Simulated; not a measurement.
# Cd2P3: one candidate structure

Aim: relax Cd2P3 from this start, A-type sesquioxide type (P-3m1, No. 164), and see where it ends.

Method: DFT r2SCAN, scalar-relativistic, plane waves, PAW.

1 further run of the same task is left out (it didn't finish).

## Step 1: Starting point

The structure is trigonal, space group P-3m1 (No. 164). Conventional cell: a = 4.163 Å, b = 4.163 Å, c = 6.477 Å, α = 90.00°, β = 90.00°, γ = 120.00°. Cd (site symmetry 3m) is surrounded by 7 P at 2.51 to 2.88 Å. Around P (site symmetry -3m) lie 6 Cd at 2.88 Å. P (site symmetry 3m) is surrounded by 4 Cd at 2.51 to 2.59 Å.

Structure file:

```
Cd P
1.0
     4.16292    0.00000    0.00000
    -2.08146    3.60520    0.00000
     0.00000    0.00000    6.47683
Cd P
2 3
Direct
  0.33333 0.66667 0.24500
  0.66667 0.33333 0.75500
  0.00000 0.00000 0.00000
  0.33333 0.66667 0.64500
  0.66667 0.33333 0.35500
```

## Step 2: Quick check of gap, pressure and forces

input.yaml

```yaml
crystal:
  lattice:
    - [4.1629223885, 0.0, 0.0]
    - [-2.0814611943, 3.6051965424, 0.0]
    - [0.0, 0.0, 6.4768310258]
  atoms:
    - { symbol: Cd, position: [0.3333333333, 0.6666666667, 0.245] }
    - { symbol: Cd, position: [0.6666666667, 0.3333333333, 0.755] }
    - { symbol: P, position: [0.0, 0.0, 0.0] }
    - { symbol: P, position: [0.3333333333, 0.6666666667, 0.645] }
    - { symbol: P, position: [0.6666666667, 0.3333333333, 0.355] }
basis:
  ecutwfc: 500
kpoints:
  mp_grid: { grid: [6, 6, 4] }
hamiltonian:
  xc: r2scan
scf:
  occupations: { method: gaussian, width: 0.1 }
  lower_state_search: "off"
output:
  forces: true
  stress: true
  eigenvalues: true
```

Launch:

```console
dft run input.yaml --threads 1 --pin off --max-ram 2560MiB --backend cpu --events-out ev --progress --plain --runs-dir out
```

Log, shortened:

```text
[...]
SCF converged after 6 iterations
Free energy (F): -18810.680267 eV
[...]
E sigma→0 (E₀):  -18810.675724 eV
Entropy (-TS):   -0.009086 eV (-1.817 meV/atom)
Fermi energy:    10.631520 eV
[...]
--- Forces (eV/Å), atoms counted from 1 ---
  atom   1  Cd     0.00000000    -0.00000000    -1.46679163
  atom   2  Cd    -0.00000000     0.00000000     1.46679163
  atom   3  P     -0.00000000    -0.00000000     0.00000000
  atom   4  P     -0.00000000     0.00000000     0.52546630
  atom   5  P      0.00000000    -0.00000000    -0.52546630
[...]
--- Stress (GPa, compression-positive) ---
        7.784877      -0.000000      -0.000000
       -0.000000       7.784877      -0.000000
       -0.000000      -0.000000       8.530588
  P = ⅓ Tr σ = 8.0334 GPa (80.334 kbar)
--- Band table (eV; the first three rows and the last of 24) ---
[...]
```

Wall time 12 s (1 thread of Arm Neoverse V1, shared host); peak memory 0.58 GiB.

The probe gives pressure 8.0 GPa, largest force 1.47 eV/Å, gap on this mesh none (metal). With stress or forces this large, a rough relaxation on a coarse mesh goes ahead of the careful one.

[end of part 1 of 3]
